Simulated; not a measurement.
# Cd5Se3S2: properties of a relaxed candidate, part 2 of 2

This session takes a relaxed cell of Cd5Se3S2 and sets out to see whether it has a gap, which orbitals make up the states near it and how charge is shared and locate the band edges and the effective masses.

DFT PBE, scalar-relativistic, plane waves, PAW. Earlier steps stand in the parts before.

### 3 Band edges anywhere in the zone

input.yaml

```yaml
crystal:
  lattice:
    - [2.1512472134, 1.2420231578, 17.5942768219]
    - [-2.1512472134, 1.2420231578, 17.5942768219]
    - [0.0, -2.4840463155, 17.5942768219]
  atoms:
    - { symbol: Cd, position: [0.0021305622, 0.0021305622, 0.0021305622] }
    - { symbol: Cd, position: [0.5999311644, 0.5999311644, 0.5999311644] }
    - { symbol: Cd, position: [0.1978075231, 0.1978075231, 0.1978075231] }
    - { symbol: Cd, position: [0.801069183, 0.801069183, 0.801069183] }
    - { symbol: Cd, position: [0.3988613947, 0.3988613947, 0.3988613947] }
    - { symbol: Se, position: [0.9513027474, 0.9513027474, 0.9513027474] }
    - { symbol: Se, position: [0.5492266191, 0.5492266191, 0.5492266191] }
    - { symbol: Se, position: [0.7502548106, 0.7502548106, 0.7502548106] }
    - { symbol: S, position: [0.1491801588, 0.1491801588, 0.1491801588] }
    - { symbol: S, position: [0.3502358368, 0.3502358368, 0.3502358368] }
basis:
  ecutwfc: 420
kpoints:
  mp_grid: { grid: [12, 12, 12] }
  band_path: { path: [VBM, CBM], npoints: 2 }
hamiltonian:
  xc: pbe
scf:
  occupations: { method: gaussian, width: 0.02 }
output:
  forces: false
  stress: false
  eigenvalues: true
checkpoint:
  read: start.run
  write: ck
  compress: false
  write_wavefunctions: false
  write_every: 100000
```

The run is started by

```console
> dft run input.yaml --threads 4 --pin off --max-ram 8192MiB --backend cpu --events-out ev --progress --plain --runs-dir out
```

Standard output, cut to the lines that bear on the results:

```text
Warning: checkpoint.read: basis.xc_grid differs: saved 2, current 1 (points along each axis for each point of the dense box; where the key is left out runs that use forces, runs that use the stress, dielectric runs by a finite field, finite-displacement phonons, runs of [...]
Warning: checkpoint.read: basis.fft_grid_basis: the saved state records [[1, -1, 0], [0, 1, 0], [0, -1, 1]]; without it this run's FFT boxes would lie on [[1, 0, -1], [0, 1, -1], [0, 0, 1]]; this run lays them on the saved basis, on which the saved density and orbitals are stored
Warning: RAYON_NUM_THREADS=4 ignored (pool sized by the plan → 4); use --threads N
[...]
Pseudopotentials: kind: paw
Pseudopotential: Cd, paw, valence charge 20, recommended cutoff 420 eV (normal), Cd.paw
Pseudopotential: Se, paw, valence charge 16, recommended cutoff 420 eV (normal), Se.paw
Pseudopotential: S, paw, valence charge 6, recommended cutoff 420 eV (normal), S.paw
Functional definition: PBE
[...]
Crystal: 10 atoms, lattice volume = 282.061 Å³
Basis set: ecut = 420 eV, 5465 PW (Γ), FFT grids on a1−a2, a2, −a2+a3
Bands: 96, of which v1, the nominal top of the filled ones, is band 80 counted from 1 (79 counted from 0)
Symmetry: 6 space group operations
Space group: R3m (ITA 160), of the structure as read, at distance tolerance 6.6e-5 Å
k-points: 189 of 1728 (time reversal used)
[...]
SCF iter   1: F=—  HF=-59489.972119 eV  |F-HF|=—  |Δ(HF+E_count)|=         —  Δρ=3.94e-6  dr2=5.83e-8  ethr=6.20e-8  ⟨swp⟩=3.1  Hψ=112193  notcnv=0
[...]
SCF iter   2: F=-59489.972119 eV  HF=-59489.972119 eV  |F-HF|=3.23e-8  |Δ(HF+E_count)|=   9.69e-8  Δρ=1.88e-6  dr2=1.39e-8  ethr=3.65e-11  ⟨swp⟩=5.1  Hψ=58808  notcnv=0
[...]
NSCF: frozen V_eff on 32 k-points
NSCF: frozen V_eff on 32 k-points
NSCF: frozen V_eff on 32 k-points
NSCF: frozen V_eff on 2 k-points
NSCF: frozen V_eff on 3 k-points
NSCF: frozen V_eff on 3 k-points
NSCF: frozen V_eff on 3 k-points
NSCF: frozen V_eff on 3 k-points
NSCF: frozen V_eff on 3 k-points
NSCF: frozen V_eff on 3 k-points
NSCF: frozen V_eff on 3 k-points
SCF converged after 2 iterations
Free energy (F): -59489.972119 eV
[...]
E sigma→0 (E₀):  -59489.972119 eV
Fermi energy:    6.948613 eV
[...]
--- Band table (eV; the first three rows and the last of 189) ---
[...]
```

It took 3.6 min on 4 threads of Intel Xeon at 2.50GHz (Skylake/Cascade Lake), shared host; peak memory 3.2 GiB.

start.run is the saved state of the run that this one goes on from.

### 4 Levels beside the edges

Changes to input.yaml since step 3:

```diff
@@ -20,3 +20,2 @@
   mp_grid: { grid: [12, 12, 12] }
-  band_path: { path: [VBM, CBM], npoints: 2 }
 hamiltonian:
@@ -29,2 +28,35 @@
   eigenvalues: true
+  eigenstates:
+    kpoints:
+      - [0.0, 0.0, 0.0]
+      - [0.006847633, -0.006847633, 0.0]
+      - [-0.006847633, 0.006847633, 0.0]
+      - [0.003953482, 0.003953482, -0.007906965]
+      - [-0.003953482, -0.003953482, 0.007906965]
+      - [0.056004323, 0.056004323, 0.056004323]
+      - [-0.056004323, -0.056004323, -0.056004323]
+      - [0.007637542, -0.002046473, -0.005591069]
+      - [-0.007637542, 0.002046473, 0.005591069]
+      - [0.044443044, 0.034759029, 0.039601036]
+      - [-0.044443044, -0.034759029, -0.039601036]
+      - [0.042396571, 0.042396571, 0.034009968]
+      - [-0.042396571, -0.042396571, -0.034009968]
+      - [0.038570137, 0.030663172, 0.027769022]
+      - [-0.038570137, -0.030663172, -0.027769022]
+      - [0.0, 0.0, 0.0]
+      - [0.006847633, -0.006847633, 0.0]
+      - [-0.006847633, 0.006847633, 0.0]
+      - [0.003953482, 0.003953482, -0.007906965]
+      - [-0.003953482, -0.003953482, 0.007906965]
+      - [0.056004323, 0.056004323, 0.056004323]
+      - [-0.056004323, -0.056004323, -0.056004323]
+      - [0.007637542, -0.002046473, -0.005591069]
+      - [-0.007637542, 0.002046473, 0.005591069]
+      - [0.044443044, 0.034759029, 0.039601036]
+      - [-0.044443044, -0.034759029, -0.039601036]
+      - [0.042396571, 0.042396571, 0.034009968]
+      - [-0.042396571, -0.042396571, -0.034009968]
+      - [0.038570137, 0.030663172, 0.027769022]
+      - [-0.038570137, -0.030663172, -0.027769022]
+    e_range: [-2.075927, 2.075927]
 checkpoint:
```

The run is started by

```console
> dft run input.yaml --threads 4 --pin off --max-ram 8192MiB --backend cpu --events-out ev --progress --plain --runs-dir out
```

Standard output:

```text
Warning: checkpoint.read: basis.xc_grid differs: saved 2, current 1 (points along each axis for each point of the dense box; where the key is left out runs that use forces, runs that use the stress, dielectric runs by a finite field, finite-displacement phonons, runs of phonons.displacement_patterns under a GGA or a meta-GGA, phonons by method: dfpt, dielectric runs by the response, runs on support functions, runs on PAW files under a meta-GGA or a hybrid on one, runs at kind: all_electron or under a hybrid on a GGA, runs under a text's formulas of a gradient, and runs on PAW files that evaluate rPW86 or Becke's exchange or LYP's correlation can take a finer level, which can go by the root key accuracy; a number is taken as typed: the saved number, typed, holds this deck to the state's level, where the deck is accepted there); the SCF iterates at this deck's level from the saved density; a trajectory continued from that state goes on on another energy surface; basis.xc_grid: 2, typed and accepted, keeps it on the saved one
Warning: checkpoint.read: basis.fft_grid_basis: the saved state records [[1, -1, 0], [0, 1, 0], [0, -1, 1]]; without it this run's FFT boxes would lie on [[1, 0, -1], [0, 1, -1], [0, 0, 1]]; this run lays them on the saved basis, on which the saved density and orbitals are stored
Warning: RAYON_NUM_THREADS=4 ignored (pool sized by the plan → 4); use --threads N
Engine: dft, x86_64-unknown-linux-gnu
Pseudopotentials: kind: paw
Pseudopotential: Cd, paw, valence charge 20, recommended cutoff 420 eV (normal), Cd.paw
Pseudopotential: Se, paw, valence charge 16, recommended cutoff 420 eV (normal), Se.paw
Pseudopotential: S, paw, valence charge 6, recommended cutoff 420 eV (normal), S.paw
Functional definition: PBE
  parameter kappa = 0.804
  parameter beta = 0.06672455060314922
  exchange = pbe_x(kappa = kappa, mu = beta*pi^2/3)
  correlation = pbe_c(beta = beta)
Crystal: 10 atoms, lattice volume = 282.061 Å³
Basis set: ecut = 420 eV, 5465 PW (Γ), FFT grids on a1−a2, a2, −a2+a3
Bands: 96, of which v1, the nominal top of the filled ones, is band 80 counted from 1 (79 counted from 0)
Symmetry: 6 space group operations
Space group: R3m (ITA 160), of the structure as read, at distance tolerance 6.6e-5 Å
k-points: 189 of 1728 (time reversal used)
Non-local potential: Cd, projectors of the file, l = 0: 3, l = 1: 2, l = 2: 2, l = 3: 1
Non-local potential: Se, projectors of the file, l = 0: 2, l = 1: 2, l = 2: 3, l = 3: 1
Non-local potential: S, projectors of the file, l = 0: 2, l = 1: 2, l = 2: 2
PAW form: soft (Blöchl's): semilocal exchange-correlation on the pseudo side does not see the compensation charge
PAW one-centre angular grid: Cd, 590 points (default); XC on 64 Gauss nodes
PAW one-centre angular grid: Se, 590 points (default); XC on 64 Gauss nodes
PAW one-centre angular grid: S, 110 points (default); XC on 64 Gauss nodes
Initial density: read from a saved state, or passed on in memory by an earlier SCF of this step, an earlier step, the calling program or the single point that the run made first
Initial wavefunctions: pseudopotential atomic-orbital guess
Functional: x = pbe(κ = 0.804, μ = 0.2195149727645171), c = pbe(β = 0.06672455060314922)
iter 1 solved again at ethr=6.20e-8 eV; its pass at ethr=3.10e-3 eV (dr2=9.92e-5 eV) is discarded
SCF iter   1: F=—  HF=-59489.972119 eV  |F-HF|=—  |Δ(HF+E_count)|=         —  Δρ=3.94e-6  dr2=5.83e-8  ethr=6.20e-8  ⟨swp⟩=3.1  Hψ=112193  notcnv=0
preconditioner: auto → Resta (q_TF=auto, 2.482 Å⁻¹)  ε∞=4.4  [insulator: Δε(μ)=0.576 eV  Ē_g=11.457 eV  σ=0.020 eV  W_gap=1.00  n_scr=72 (ndim 8)  ℏωp=21.0 eV  f_vac=0.191  D(μ)=0.00/eV (n_scr^D=0)  ε∞_Penn≈4.4]
SCF iter   2: F=-59489.972119 eV  HF=-59489.972119 eV  |F-HF|=3.23e-8  |Δ(HF+E_count)|=   9.69e-8  Δρ=1.88e-6  dr2=1.39e-8  ethr=3.65e-11  ⟨swp⟩=5.1  Hψ=58808  notcnv=0
SCF 1 converged in 2 iterations: F = -59489.972119 eV  dr2 = 1.39e-8
NSCF: frozen V_eff on 30 k-points
SCF converged after 2 iterations
Free energy (F): -59489.972119 eV
Harris-Foulkes:  -59489.972119 eV  (|F-HF|=3.23e-8)
Internal energy: -59489.972119 eV  (E = F + TS)
E sigma→0 (E₀):  -59489.972119 eV
Fermi energy:    6.948613 eV
--- Per-component energies (eV) ---
  E_band       = -3779.092072
  E_kinetic    = 3089.834556
  E_local      = -28319.948749  (includes V_loc(G=0)·N_el)
  E_nonlocal   = -1562.206871
  E_hartree    = 13321.728726
  E_xc         = -1388.308597
  E_vxc        = -1574.423404  (∫ρ·V_xc dr)
  E_paw        = -27352.329032  (= ΣΔE_a)
  E_vpaw       = -2055.809035  (= ΣTr[D̂ρ^β])
  E_aug_tail   = -0.001772  (compensation charges beyond the density's cutoff)
  E_ewald      = -17278.740381
  E_smearing   = -0.000000  (= −TS)
  E_closure    = 0.000000  (closes the sum)
  Σ components = -59489.972119   (vs F -59489.972119, Δ=0.00e0)
--- Band table (eV; the first three rows and the last of 189) ---
  k-point 0: bands = ["-94.9245", "-94.9171", "-94.8380", "-94.8292", "-94.8180", "-56.0046", "-55.9972", "-55.9899", "-55.9899", "-55.9824", "-55.9824", "-55.9069", "-55.9069", "-55.9067", "-55.9033", "-55.9033", "-55.8920", "-55.8920", "-55.8895", "-55.8787", "-39.8694", "-39.8656", "-39.8656", "-39.8584", "-39.8584", "-39.8526", "-39.8505", "-39.8491", "-39.8491", "-39.8470", "-39.8470", "-39.8426", "-39.8426", "-39.8405", "-39.8405", "-5.6637", "-5.5600", "-5.5263", "-5.3491", "-5.3260", "-1.1642", "-1.1642", "-1.1486", "-1.1486", "-1.1397", "-1.0602", "-1.0602", "-1.0384", "-1.0285", "-1.0285", "-1.0217", "-1.0217", "-0.9791", "-0.8281", "-0.8281", "-0.8180", "-0.8180", "-0.7516", "-0.7516", "-0.7395", "-0.7395", "-0.7308", "-0.7308", "-0.6172", "-0.6045", "2.7568", "2.7828", "4.5410", "4.6651", "5.7514", "5.7514", "5.8019", "5.8019", "6.3225", "6.3225", "6.4922", "6.4922", "6.5177", "6.6603", "6.6603", "7.2362", "8.5933", "8.7700", "9.1208", "9.2105", "12.2357", "12.5870", "12.7172", "12.7172", "12.7319", "13.0312", "13.0312", "13.1406", "13.1406", "13.2320", "13.2320"]
  k-point 1: bands = ["-94.9245", "-94.9171", "-94.8380", "-94.8292", "-94.8180", "-56.0046", "-55.9972", "-55.9899", "-55.9899", "-55.9824", "-55.9824", "-55.9069", "-55.9069", "-55.9067", "-55.9033", "-55.9033", "-55.8920", "-55.8920", "-55.8895", "-55.8787", "-39.8694", "-39.8656", "-39.8656", "-39.8584", "-39.8584", "-39.8526", "-39.8505", "-39.8491", "-39.8491", "-39.8470", "-39.8470", "-39.8426", "-39.8426", "-39.8405", "-39.8405", "-5.6429", "-5.5434", "-5.5085", "-5.3388", "-5.3151", "-1.1549", "-1.1510", "-1.1395", "-1.1383", "-1.1322", "-1.0546", "-1.0516", "-1.0299", "-1.0191", "-1.0159", "-1.0127", "-1.0118", "-0.9691", "-0.8306", "-0.8283", "-0.8223", "-0.8181", "-0.7563", "-0.7518", "-0.7456", "-0.7384", "-0.7379", "-0.7294", "-0.6022", "-0.5788", "2.7659", "2.8360", "4.4690", "4.6033", "5.4741", "5.6100", "5.6670", "5.7505", "6.0549", "6.0742", "6.2288", "6.2843", "6.4669", "6.4713", "6.5927", "7.7771", "8.8194", "9.0322", "9.4154", "9.5187", "12.0581", "12.3200", "12.5397", "12.7979", "12.8190", "12.8289", "12.9426", "13.0642", "13.1791", "13.2814", "13.3322"]
  k-point 2: bands = ["-94.9245", "-94.9171", "-94.8380", "-94.8292", "-94.8180", "-56.0046", "-55.9972", "-55.9899", "-55.9899", "-55.9824", "-55.9824", "-55.9070", "-55.9069", "-55.9067", "-55.9034", "-55.9033", "-55.8920", "-55.8920", "-55.8895", "-55.8787", "-39.8694", "-39.8656", "-39.8656", "-39.8584", "-39.8584", "-39.8526", "-39.8505", "-39.8491", "-39.8491", "-39.8470", "-39.8470", "-39.8427", "-39.8426", "-39.8405", "-39.8405", "-5.5849", "-5.4981", "-5.4593", "-5.3114", "-5.2858", "-1.1303", "-1.1234", "-1.1158", "-1.1114", "-1.0992", "-1.0387", "-1.0284", "-1.0053", "-0.9991", "-0.9939", "-0.9846", "-0.9694", "-0.9351", "-0.8397", "-0.8276", "-0.8253", "-0.8174", "-0.7708", "-0.7548", "-0.7513", "-0.7417", "-0.7339", "-0.7262", "-0.5574", "-0.5243", "2.8161", "2.9377", "4.2476", "4.2935", "4.9037", "5.1559", "5.3203", "5.4705", "5.5860", "5.6931", "5.8585", "6.0301", "6.3218", "6.3359", "6.4372", "8.4847", "9.2030", "9.5428", "10.0023", "10.1247", "11.4837", "12.1653", "12.2408", "12.2756", "12.5755", "13.0555", "13.1166", "13.1929", "13.2198", "13.3303", "13.6113"]
  k-point 188: bands = ["-94.9245", "-94.9171", "-94.8380", "-94.8292", "-94.8180", "-56.0046", "-55.9972", "-55.9899", "-55.9899", "-55.9824", "-55.9824", "-55.9069", "-55.9069", "-55.9067", "-55.9033", "-55.9033", "-55.8920", "-55.8920", "-55.8895", "-55.8787", "-39.8694", "-39.8656", "-39.8656", "-39.8584", "-39.8584", "-39.8526", "-39.8505", "-39.8491", "-39.8491", "-39.8470", "-39.8470", "-39.8426", "-39.8426", "-39.8405", "-39.8405", "-5.6393", "-5.6219", "-5.4581", "-5.4021", "-5.3037", "-1.1622", "-1.1622", "-1.1511", "-1.1511", "-1.1190", "-1.1011", "-1.0593", "-1.0593", "-1.0286", "-1.0286", "-1.0218", "-1.0218", "-0.8510", "-0.8281", "-0.8281", "-0.8181", "-0.8181", "-0.8064", "-0.7513", "-0.7513", "-0.7406", "-0.7406", "-0.7300", "-0.7300", "-0.4966", "2.4517", "3.5163", "3.6159", "5.6806", "5.7312", "5.7379", "5.7379", "5.8211", "5.8211", "6.2928", "6.2928", "6.5413", "6.5413", "6.6352", "6.6352", "7.9244", "7.9619", "8.9786", "9.1122", "9.2104", "12.4154", "12.5277", "12.7680", "12.8191", "12.8191", "12.8572", "12.8572", "13.0207", "13.1939", "13.1939", "13.2115"]
```

It took 2.9 min on 4 threads of Intel Xeon at 2.50GHz (Skylake/Cascade Lake), shared host; peak memory 3.2 GiB.

The search puts the valence top at k = (0.000, 0.000, 0.000) and the conduction bottom at (0.000, 0.000, 0.000), 0.58 eV apart.

Curvature masses (electron masses; step 0.02 1/Å; n/a where the band is flat or the point is no extremum):

```tsv
carrier	band	x	y	z	[110]	[101]	[011]	[111]
hole	80	1.10	1.10	2.58	1.10	1.57	2.78	1.08
hole	79	0.07	0.07	2.58	0.07	0.15	0.15	0.12
electron	81	0.07	0.07	0.08	0.07	0.08	0.08	0.08
```

Spin-orbit coupling is left out. With atoms this heavy it splits and remixes the bands at the edges, so these masses, of holes above all, would change.

### 5 Summary of results

The summary covers parts 1 to 2.

| quantity | value |
| --- | --- |
| gap | 0.58 eV, direct on the path |
| Bader charges | Cd +0.72 to +0.83, Se -0.73 to -0.72, S -0.85 e |
| gap over the zone | 0.58 eV, direct |
| valence top, conduction bottom (fractional k) | (0.000, 0.000, 0.000), (0.000, 0.000, 0.000) |
| hole masses | 0.07 to 2.78 m0 along the directions sampled |
| electron masses | 0.07 to 0.08 m0 along the directions sampled |

What this shows: The gap is 0.58 eV, with the valence top at Γ and the conduction bottom at Γ on the path. Of the projected weight, the top eV of the valence band is Se 4p (72 %), and the lowest eV of the conduction band Cd 5s (56 %) and Se 4p (16 %). By Bader's charges (0.9 e at most) the bonding is polar. Electron masses come out at 0.07 and hole masses at 0.07 to 2.78 m0. These cover the sampled directions only.
